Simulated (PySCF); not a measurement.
# TbBr3: ligand-field states

Aim: compute the ligand-field states of TbBr3.

Programs: PySCF 2.14.0, with routines of our own; each step states its level. All values are computed. Atoms count from 0.

### 1 The system as given

4 atoms, charge 0, states of the metal's open shell are computed; geometry from: model geometry, bond lengths from ionic radii.

### 2 Ligand-field states: state-averaged CASSCF

Job settings and geometry (Å):

```
{"job": {"kind": "lf", "basis": {"metal": "x2c-TZVPall", "ligand": "x2c-SVPall"}, "nevpt": false, "roots": {"7": 7, "5": 140, "3": 113, "1": 123}}, "charge": 0, "metal": "Tb", "open_shell": "f8"}
Tb     0.000000     0.000000     0.000000
Br     2.603000     0.000000     0.000000
Br    -1.301500     2.254264     0.000000
Br    -1.301500    -2.254264     0.000000
```

With the program's defaults for keys left out, this is: state-averaged CASSCF of the metal f shell, state-interaction spin-orbit coupling.

The run is started by

```bash
OMP_NUM_THREADS=1 python lf_run.py task.json out
```

One launch serves the whole session: the jobs run in the order shown.

Output:

```text
basis functions 200, electrons 170, active (8e, 7o)
stage 1: DIIS on the effective Fock matrix, level shift 0.30
cycle   1  E = -19496.0208279816  dE = -1.950e+04  max|g| = 5.165e+00
cycle   2  E = -19471.0569666567  dE =  2.496e+01  max|g| = 7.581e+00
cycle   3  E = -19247.8459117441  dE =  2.232e+02  max|g| = 1.662e+01
cycle   4  E = -19515.2738095386  dE = -2.674e+02  max|g| = 1.856e+00
cycle   5  E = -19516.3438151810  dE = -1.070e+00  max|g| = 8.367e-01
cycle   6  E = -19516.0766650570  dE =  2.672e-01  max|g| = 9.646e-01
cycle   7  E = -19516.7314262396  dE = -6.548e-01  max|g| = 3.871e-01
cycle   8  E = -19516.1749264613  dE =  5.565e-01  max|g| = 8.486e-01
cycle   9  E = -19515.4654453239  dE =  7.095e-01  max|g| = 1.222e+00
cycle  10  E = -19513.9242232825  dE =  1.541e+00  max|g| = 1.750e+00
cycle  11  E = -19513.5657411506  dE =  3.585e-01  max|g| = 1.815e+00
cycle  12  E = -19514.2423184911  dE = -6.766e-01  max|g| = 1.647e+00
cycle  13  E = -19515.1601111766  dE = -9.178e-01  max|g| = 1.309e+00
cycle  14  E = -19516.2782521410  dE = -1.118e+00  max|g| = 6.823e-01
cycle  15  E = -19516.8232611432  dE = -5.450e-01  max|g| = 1.883e-01
stage 2: quasi-Newton rotations from the point of smallest gradient
cycle  17  E = -19516.9747746247  dE = -1.515e-01  max|g| = 5.781e-02
cycle  18  E = -19516.9772187294  dE = -2.444e-03  max|g| = 8.518e-02
cycle  19  E = -19516.9822593622  dE = -5.041e-03  max|g| = 2.845e-02
cycle  20  E = -19516.9823904498  dE = -1.311e-04  max|g| = 8.347e-03
cycle  21  E = -19516.9824178192  dE = -2.737e-05  max|g| = 6.901e-04
cycle  22  E = -19516.9824190020  dE = -1.183e-06  max|g| = 2.891e-04
cycle  23  E = -19516.9824191927  dE = -1.907e-07  max|g| = 7.818e-05
cycle  24  E = -19516.9824192063  dE = -1.366e-08  max|g| = 2.216e-05
cycle  25  E = -19516.9824192077  dE = -1.390e-09  max|g| = 5.186e-06
converged average energy = -19516.9824192077

 mult deg   label        CASSCF/cm-1   NEVPT2/cm-1
   7   1   7A2'                0.0
   7   2   7E''              155.4
   7   2   7E'               520.7
   7   1   7A1''            1411.5
   7   1   7A2''            1416.5
   5   1   5A1'            25387.4
   5   2   5E''            25517.1
   5   2   5E'             25916.1
   5   1   5A1'            29191.2
   5   2   5E''            29194.8
   5   2   5E'             29205.8
   5   1   5A2''           29222.6
   5   1   5A1''           29229.3
   5   2   5E'             29257.5
   5   2   5E'             29293.1
   5   2   5E''            29297.5
   5   2   5L              29335.4
   5   2   5E''            29348.5
   5   1   5A1'            30369.9
   5   2   5E''            30381.3
   5   2   5E'             30455.8
   5   1   5A2''           30633.7
   5   1   5A1''           30648.5
   5   2   5E'             30952.6
   5   1   5A2''           35194.1
   5   2   5E'             35200.9
   5   1   5A1''           35210.0
   5   2   5E'             35227.9
   5   3   5H              35234.2
   5   2   5E''            35338.9
   5   1   5A2'            39884.8
   5   1   5A1'            39885.8
   5   1   5A2'            40025.7
   5   2   5E''            40086.7
   5   2   5E''            40121.5
   5   2   5E'             40185.1
   5   1   5A2''           40261.6
   5   1   5A1''           40278.5
   5   2   5E'             40335.2
   5   2   5E'             40405.0
   5   2   5E''            40419.7
   5   1   5A1'            40440.6
   5   1   5A2''           40903.0
   5   1   5A1''           40914.5
   5   1   5A2'            45460.0
   5   2   5E''            45475.8
   5   2   5E'             45519.5
   5   1   5A2''           45573.1
   5   1   5A1''           45591.0
   5   2   5E'             45650.7
   5   2   5E''            45723.9
   5   2   5K              45824.5
   5   2   5E''            46006.0
   3   1   3A2'            46770.6
   3   2   3E''            46822.4
   3   2   3E''            47724.5
   3   2   3E'             47773.9
   3   1   3A2''           47860.0
   3   1   3A1''           47860.1
   3   2   3E'             47956.3

spin-orbit levels / cm-1
      0.00  x1  7E'' 0.46 7A2' 0.45 7E' 0.06
     24.99  x1  7E'' 0.47 7A2' 0.40 7E' 0.09
     25.00  x1  7E'' 0.47 7A2' 0.40 7E' 0.09
    101.70  x2  7E'' 0.49 7A2' 0.29 7E' 0.18
    235.68  x1  7E'' 0.47 7E' 0.33 7A2' 0.13
    236.48  x1  7E'' 0.47 7E' 0.32 7A2' 0.13
    441.71  x2  7E' 0.52 7E'' 0.34 7A2'' 0.05
    751.71  x2  7E' 0.68 7A1'' 0.14 7A2'' 0.14
   1289.55  x2  7A1'' 0.48 7A2'' 0.48 5E' 0.03
   2211.89  x1  7E'' 0.66 7E' 0.31
   2226.23  x2  7E'' 0.53 7E' 0.32 7A2' 0.10
   2275.00  x2  7E' 0.35 7A2' 0.33 7E'' 0.24
   2378.46  x1  7A2' 0.47 7E' 0.32 7A2'' 0.14
   2379.30  x1  7A2' 0.47 7E' 0.32 7A1'' 0.14
   2590.97  x2  7E'' 0.56 7A1'' 0.15 7A2'' 0.15
   2962.60  x2  7A1'' 0.34 7A2'' 0.34 7E' 0.29
   3659.24  x1  7E' 0.60 7A2' 0.27 7E'' 0.05
   3675.58  x2  7E' 0.47 7E'' 0.25 7A2' 0.17
   3720.02  x2  7E'' 0.63 7E' 0.17 7A1'' 0.08
   3779.35  x1  7A2' 0.34 7E'' 0.34 7A1'' 0.27
   3780.25  x1  7A2' 0.34 7E'' 0.34 7A2'' 0.26
   4058.03  x2  7E' 0.32 7A1'' 0.28 7A2'' 0.28
   4713.85  x2  7E'' 0.46 7A2' 0.32 7A2'' 0.09
   4773.12  x1  7E' 0.41 7E'' 0.28 7A2' 0.14
   4773.13  x1  7E' 0.41 7E'' 0.28 7A2' 0.14
   4798.53  x1  7E' 0.55 7E'' 0.30 7A1'' 0.06
   4913.67  x1  7A1'' 0.52 7E' 0.30 7E'' 0.11
   4919.16  x1  7A2'' 0.52 7E' 0.30 7E'' 0.11
   5466.80  x1  7E'' 0.42 7A2' 0.24 7E' 0.18
   5478.29  x2  7E' 0.42 7E'' 0.33 7A2' 0.14
```

Wall time 53 s (1 thread of Intel Xeon Platinum 8488C, shared host); peak memory 0.85 GiB.

Warnings kept with the result: spin Hamiltonian not valid, low-lying orbital states.

In short:

```csv
quantity,value
spin-orbit constant ζ,1729 cm⁻¹
```

Powder susceptibility:

```csv
T (K),χT (cm³ K/mol),μ(eff)
2,1.312,3.24
5,3.273,5.12
10,6.117,6.99
20,8.795,8.39
30,9.737,8.82
50,10.521,9.17
75,10.937,9.35
100,11.152,9.44
150,11.371,9.54
200,11.481,9.58
250,11.547,9.61
300,11.591,9.63
```

Orbitals, density, ELF and potential are computed afterwards from the orbital file.

The spin density lies nearest to Tb0 100 %.

### 3 Ligand-field states: state-averaged CASSCF (avg hs)

Job settings and geometry (Å):

```
{"job": {"kind": "lf", "basis": {"metal": "x2c-TZVPall", "ligand": "x2c-SVPall"}, "nevpt": false, "roots": {"7": 7, "5": 140, "3": 113, "1": 123}, "avg": "hs"}, "charge": 0, "metal": "Tb", "open_shell": "f8"}
Tb     0.000000     0.000000     0.000000
Br     2.603000     0.000000     0.000000
Br    -1.301500     2.254264     0.000000
Br    -1.301500    -2.254264     0.000000
```

Level: state-averaged CASSCF of the metal f shell, state-interaction spin-orbit coupling.

Output:

```text
basis functions 200, electrons 170, active (8e, 7o)
stage 1: DIIS on the effective Fock matrix, level shift 0.30
cycle   1  E = -19496.3062832716  dE = -1.950e+04  max|g| = 5.165e+00
cycle   2  E = -19471.6108240753  dE =  2.470e+01  max|g| = 7.580e+00
cycle   3  E = -19250.4344105706  dE =  2.212e+02  max|g| = 1.649e+01
cycle   4  E = -19515.6538167504  dE = -2.652e+02  max|g| = 1.848e+00
cycle   5  E = -19517.0578567996  dE = -1.404e+00  max|g| = 6.271e-01
cycle   6  E = -19516.2820714170  dE =  7.758e-01  max|g| = 8.869e-01
cycle   7  E = -19516.4183165530  dE = -1.362e-01  max|g| = 7.918e-01
cycle   8  E = -19515.0500813324  dE =  1.368e+00  max|g| = 1.373e+00
cycle   9  E = -19513.1580718109  dE =  1.892e+00  max|g| = 2.002e+00
cycle  10  E = -19513.4419881489  dE = -2.839e-01  max|g| = 1.907e+00
cycle  11  E = -19513.5732035091  dE = -1.312e-01  max|g| = 1.722e+00
cycle  12  E = -19513.5728858279  dE =  3.177e-04  max|g| = 1.896e+00
cycle  13  E = -19513.4508505311  dE =  1.220e-01  max|g| = 1.950e+00
cycle  14  E = -19513.4142867767  dE =  3.656e-02  max|g| = 1.955e+00
cycle  15  E = -19513.1651222186  dE =  2.492e-01  max|g| = 2.130e+00
stage 2: quasi-Newton rotations from the point of smallest gradient
cycle  17  E = -19517.2010593431  dE = -1.432e-01  max|g| = 6.446e-01
cycle  18  E = -19517.3355060724  dE = -1.344e-01  max|g| = 9.637e-02
cycle  19  E = -19517.3396071070  dE = -4.101e-03  max|g| = 1.467e-02
cycle  20  E = -19517.3399669931  dE = -3.599e-04  max|g| = 4.480e-03
cycle  21  E = -19517.3400062984  dE = -3.931e-05  max|g| = 1.644e-03
cycle  22  E = -19517.3400099948  dE = -3.696e-06  max|g| = 3.630e-04
cycle  23  E = -19517.3400102554  dE = -2.606e-07  max|g| = 1.442e-04
cycle  24  E = -19517.3400102987  dE = -4.336e-08  max|g| = 5.429e-05
cycle  25  E = -19517.3400103021  dE = -3.412e-09  max|g| = 2.446e-05
cycle  26  E = -19517.3400103026  dE = -4.511e-10  max|g| = 5.569e-06
converged average energy = -19517.3400103026

 mult deg   label        CASSCF/cm-1   NEVPT2/cm-1
   7   1   7A2'                0.0
   7   2   7E''              161.9
   7   2   7E'               528.5
   7   1   7A2''            1416.2
   7   1   7A1''            1417.4
   5   1   5A1'            25763.2
   5   2   5E''            25892.2
   5   2   5E'             26282.4
   5   1   5A1'            29608.6
   5   2   5E''            29611.8
   5   2   5E'             29621.3
   5   1   5A2''           29636.1
   5   1   5A1''           29642.8
   5   2   5E'             29668.5
   5   2   5E'             29704.0
   5   2   5E''            29706.3
   5   2   5L              29743.0
   5   2   5E''            29756.7
   5   1   5A1'            30801.8
   5   2   5E''            30814.7
   5   2   5E'             30890.9
   5   1   5A2''           31069.4
   5   1   5A1''           31081.7
   5   2   5E'             31384.9
   5   1   5A2''           35688.3
   5   2   5E'             35697.1
   5   1   5A1''           35701.6
   5   2   5E'             35716.6
   5   1   5A2'            35719.7
   5   2   5E''            35720.4
   5   2   5E''            35830.6
   5   1   5A2'            40441.4
   5   1   5A1'            40442.0
   5   1   5A2'            40590.1
   5   2   5E''            40640.2
   5   2   5E''            40683.1
   5   2   5E'             40738.6
   5   1   5A2''           40815.9
   5   1   5A1''           40831.5
   5   2   5E'             40892.1
   5   2   5E'             40962.9
   5   2   5E''            40972.3
   5   1   5A1'            40993.2
   5   1   5A2''           41456.6
   5   1   5A1''           41466.0
   5   1   5A2'            46081.9
   5   2   5E''            46097.9
   5   2   5E'             46142.2
   5   1   5A2''           46197.2
   5   1   5A1''           46213.0
   5   2   5E'             46274.4
   5   2   5E''            46348.8
   5   2   5K              46449.9
   5   2   5E''            46629.0
   3   1   3A2'            47448.8
   3   2   3E''            47498.8
   3   2   3E''            48396.1
   3   2   3E'             48447.3
   3   1   3A2''           48535.1
   3   1   3A1''           48535.2

spin-orbit levels / cm-1
      0.00  x1  7E'' 0.46 7A2' 0.45 7E' 0.06
     25.36  x2  7E'' 0.47 7A2' 0.41 7E' 0.09
    103.07  x2  7E'' 0.49 7A2' 0.29 7E' 0.18
    238.49  x1  7E'' 0.47 7E' 0.33 7A2' 0.13
    239.26  x1  7E'' 0.47 7E' 0.33 7A2' 0.13
    445.77  x2  7E' 0.52 7E'' 0.34 7A2'' 0.05
    755.57  x2  7E' 0.68 7A2'' 0.15 7A1'' 0.15
   1287.91  x2  7A2'' 0.48 7A1'' 0.48 5E' 0.03
   2238.45  x1  7E'' 0.66 7E' 0.31
   2252.29  x2  7E'' 0.53 7E' 0.32 7A2' 0.10
   2299.93  x2  7E' 0.35 7A2' 0.33 7E'' 0.24
   2402.55  x1  7A2' 0.47 7E' 0.32 7A2'' 0.14
   2403.85  x1  7A2' 0.47 7E' 0.32 7A1'' 0.14
   2617.68  x2  7E'' 0.55 7A1'' 0.15 7A2'' 0.15
   2985.34  x2  7A2'' 0.34 7A1'' 0.34 7E' 0.30
   3701.20  x1  7E' 0.60 7A2' 0.27 7E'' 0.05
   3718.17  x2  7E' 0.47 7E'' 0.25 7A2' 0.17
   3763.44  x2  7E'' 0.63 7E' 0.17 7A2'' 0.08
   3820.22  x1  7A2' 0.34 7E'' 0.34 7A2'' 0.27
   3820.87  x1  7A2' 0.34 7E'' 0.34 7A1'' 0.27
   4096.60  x2  7E' 0.32 7A1'' 0.28 7A2'' 0.28
   4767.77  x2  7E'' 0.46 7A2' 0.32 7A1'' 0.09
   4828.31  x2  7E' 0.41 7E'' 0.28 7A2' 0.14
   4854.79  x1  7E' 0.54 7E'' 0.30 7A1'' 0.06
   4965.69  x1  7A1'' 0.52 7E' 0.30 7E'' 0.11
   4967.06  x1  7A2'' 0.52 7E' 0.30 7E'' 0.11
   5531.06  x1  7E'' 0.42 7A2' 0.24 7E' 0.18
   5543.45  x2  7E' 0.42 7E'' 0.33 7A2' 0.14
   5644.49  x2  7A2'' 0.28 7A1'' 0.28 7E' 0.27
   6190.62  x2  7A2'' 0.33 7A1'' 0.33 7E' 0.21
```

Run time: 47 s. Hardware: 1 thread of Intel Xeon Platinum 8488C, shared host; peak memory 0.86 GiB.

Warnings kept with the result: spin Hamiltonian not valid, low-lying orbital states.

From this job:

```csv
quantity,value
spin-orbit constant ζ,1749 cm⁻¹
```

Powder susceptibility:

```csv
T (K),χT (cm³ K/mol),μ(eff)
2,1.294,3.22
20,8.759,8.37
100,11.149,9.44
300,11.595,9.63
```

### 4 Ligand-field states: state-averaged CASSCF (squeeze 0.7)

Job settings and geometry (Å):

```
{"job": {"kind": "lf", "basis": {"metal": "x2c-TZVPall", "ligand": "x2c-SVPall"}, "nevpt": false, "roots": {"7": 7, "5": 140, "3": 113, "1": 123}, "max_cycle": 79}, "charge": 0, "metal": "Tb", "open_shell": "f8"}
Tb     0.000000     0.000000     0.000000
Br     1.822100     0.000000     0.000000
Br    -1.301500     2.254264     0.000000
Br    -1.301500    -2.254264     0.000000
```

Method: state-averaged CASSCF of the metal f shell, state-interaction spin-orbit coupling.

Output:

```text
basis functions 200, electrons 170, active (8e, 7o)
stage 1: DIIS on the effective Fock matrix, level shift 0.30
cycle   1  E = -19491.8951089161  dE = -1.949e+04  max|g| = 5.262e+00
cycle   2  E = -19460.2009542782  dE =  3.169e+01  max|g| = 6.897e+00
cycle   3  E = -19201.8150124661  dE =  2.584e+02  max|g| = 1.836e+01
cycle   4  E = -19511.6169331381  dE = -3.098e+02  max|g| = 2.557e+00
cycle   5  E = -19514.4108210572  dE = -2.794e+00  max|g| = 1.875e+00
cycle   6  E = -19516.4459703777  dE = -2.035e+00  max|g| = 2.471e-01
cycle   7  E = -19516.1171142951  dE =  3.289e-01  max|g| = 5.855e-01
cycle   8  E = -19515.8769711387  dE =  2.401e-01  max|g| = 7.219e-01
cycle   9  E = -19515.2146841115  dE =  6.623e-01  max|g| = 1.049e+00
cycle  10  E = -19515.9151582420  dE = -7.005e-01  max|g| = 4.917e-01
cycle  11  E = -19515.9969062536  dE = -8.175e-02  max|g| = 5.263e-01
cycle  12  E = -19516.0444984883  dE = -4.759e-02  max|g| = 5.726e-01
cycle  13  E = -19516.1494396607  dE = -1.049e-01  max|g| = 5.408e-01
cycle  14  E = -19516.4280193455  dE = -2.786e-01  max|g| = 2.299e-01
cycle  15  E = -19516.5051058075  dE = -7.709e-02  max|g| = 2.060e-01
stage 2: quasi-Newton rotations from the point of smallest gradient
cycle  17  E = -19516.5110562351  dE = -5.950e-03  max|g| = 3.240e-01
cycle  18  E = -19516.5639538821  dE = -5.290e-02  max|g| = 2.307e-02
cycle  19  E = -19516.5647334935  dE = -7.796e-04  max|g| = 7.613e-03
cycle  20  E = -19516.5648850851  dE = -1.516e-04  max|g| = 2.773e-03
cycle  21  E = -19516.5649007356  dE = -1.565e-05  max|g| = 1.182e-03
cycle  22  E = -19516.5649040776  dE = -3.342e-06  max|g| = 4.336e-04
cycle  23  E = -19516.5649048364  dE = -7.588e-07  max|g| = 1.896e-04
cycle  24  E = -19516.5649049427  dE = -1.064e-07  max|g| = 6.772e-05
cycle  25  E = -19516.5649049568  dE = -1.406e-08  max|g| = 2.777e-05
cycle  26  E = -19516.5649049587  dE = -1.932e-09  max|g| = 7.132e-06
converged average energy = -19516.5649049587

 mult deg   label        CASSCF/cm-1   NEVPT2/cm-1
   7   1   7A2                 0.0
   7   1   7B2               360.1
   7   1   7A1               851.0
   7   1   7A2              1166.6
   7   1   7B1              1202.2
   7   1   7B2              2595.5
   7   1   7B1              2681.5
   5   1   5A1             25414.6
   5   1   5B1             25456.5
   5   1   5B2             25817.9
   5   1   5A2             26081.3
   5   1   5A1             26134.3
   5   1   5B1             29026.7
   5   1   5A1             29027.3
   5   2   5L              29066.3
   5   1   5B2             29100.0
   5   1   5A1             29111.1
   5   1   5A2             29118.1
   5   1   5B2             29171.9
   5   1   5B1             29202.4
   5   2   5L              29335.0
   5   1   5B1             29509.5
   5   1   5B2             29510.9
   5   1   5B1             29598.3
   5   1   5B2             29598.5
   5   2   5L              29642.5
   5   1   5B1             30170.1
   5   1   5A1             30177.8
   5   1   5A2             30351.8
   5   1   5B2             30358.2
   5   1   5A1             30576.9
   5   1   5B1             30597.8
   5   1   5B2             30671.2
   5   1   5A2             31199.9
   5   1   5A1             31203.5
   5   1   5B2             34943.7
   5   1   5B1             34963.9
   5   1   5A2             34974.7
   5   1   5A1             34983.2
   5   1   5A1             35050.9
   5   1   5A2             35111.9
   5   1   5B2             35149.2
   5   1   5B1             35171.3
   5   1   5A2             35173.9
   5   1   5B2             35571.5
   5   1   5B1             35571.5
   5   1   5B2             39606.4
   5   1   5A2             39642.8
   5   1   5A1             39643.9
   5   1   5A2             39663.9
   5   1   5B2             39884.4
   5   1   5A1             39899.2
   5   1   5B1             39920.2
   5   1   5A2             39992.6
   5   1   5A1             40036.0
   5   1   5B1             40046.6
   5   1   5B2             40050.3
   5   1   5B1             40086.4
   5   1   5A2             40095.5
   5   1   5B2             40228.4

spin-orbit levels / cm-1
      0.00  x1  7A2 0.51 7B2 0.44
      0.05  x1  7A2 0.51 7B2 0.45
    322.67  x1  7A2 0.37 7B2 0.30 7A1 0.15
    324.16  x1  7A2 0.37 7B2 0.31 7A1 0.16
    621.77  x1  7A2 0.29 7B1 0.23 7A1 0.19
    638.67  x1  7A1 0.23 7B2 0.22 7A2 0.20
    872.02  x1  7B1 0.33 7A2 0.24 7A2 0.24
    936.14  x1  7A1 0.31 7A2 0.21 7B2 0.20
   1059.17  x1  7A2 0.40 7B1 0.29 7A1 0.10
   1225.96  x1  7A1 0.41 7A2 0.29 7B2 0.09
   1255.83  x1  7A2 0.37 7A1 0.32 7B1 0.10
   2286.44  x1  7B2 0.43 7B1 0.39 7B1 0.07
   2287.91  x1  7B2 0.43 7B1 0.40 7B1 0.06
   2496.35  x1  7A1 0.42 7B1 0.23 7A2 0.22
   2506.90  x1  7A1 0.40 7B1 0.27 7A2 0.18
   2583.27  x1  7A2 0.35 7A2 0.32 7B1 0.10
   2610.69  x1  7A2 0.35 7A2 0.26 7A1 0.14
   2671.58  x1  7A2 0.51 7A2 0.32 7B1 0.06
   2750.63  x1  7B2 0.34 7A2 0.29 7B1 0.17
   2761.90  x1  7B2 0.24 7A2 0.23 7A1 0.18
   3160.55  x1  7B2 0.41 7B1 0.15 7B2 0.11
   3162.54  x1  7B2 0.39 7B2 0.15 7A1 0.12
   3680.75  x1  7B1 0.30 7B2 0.24 7B2 0.14
   3684.98  x1  7B2 0.33 7B1 0.23 7A1 0.11
   3922.58  x1  7A2 0.28 7A1 0.28 7A2 0.22
   3957.31  x1  7A2 0.25 7A2 0.19 7B2 0.18
   4091.41  x1  7A2 0.43 7B2 0.18 7A1 0.17
   4301.34  x1  7B1 0.35 7B2 0.22 7A1 0.20
   4315.54  x1  7B1 0.39 7A2 0.27 7B2 0.17
   4355.77  x1  7B2 0.23 7B1 0.18 7A1 0.15
```

It took 47 s on 1 thread of Intel Xeon Platinum 8488C, shared host; peak memory 0.86 GiB.

The run ended normally, but its values are not to be used for the molecule: one atom of the first bond was moved so that the bond is 0.7 times as long.

### 5 The runs side by side

From the CASSCF states (cm⁻¹; the spread is that of the fitted one-electron ligand-field levels):

```csv
step,setting,ground state,next state,orbital spread,ζ,"μ(eff), 300 K"
2,as given,7A2',7E'' at 155,1404,1729,9.63
3,avg hs,7A2',7E'' at 162,1394,1749,9.63
```

### 6 Results

| quantity | value |
| --- | --- |
| spin-orbit constant ζ (step 2, state-averaged CASSCF) | 1729 cm⁻¹ |
| ground multiplicity, μ(eff) at 300 K (step 2, 3 donors at 2.60 Å) | 7, 9.63 μB |
| ground multiplicity, μ(eff) at 300 K (step 3, 3 donors at 2.60 Å) | 7, 9.63 μB |
| runs | 0 failed, 1 ended on unsound input |

In step 2, χT goes from 1.31 at 2 K to 11.59 cm³ K/mol at 300 K, as higher levels fill or mix in.
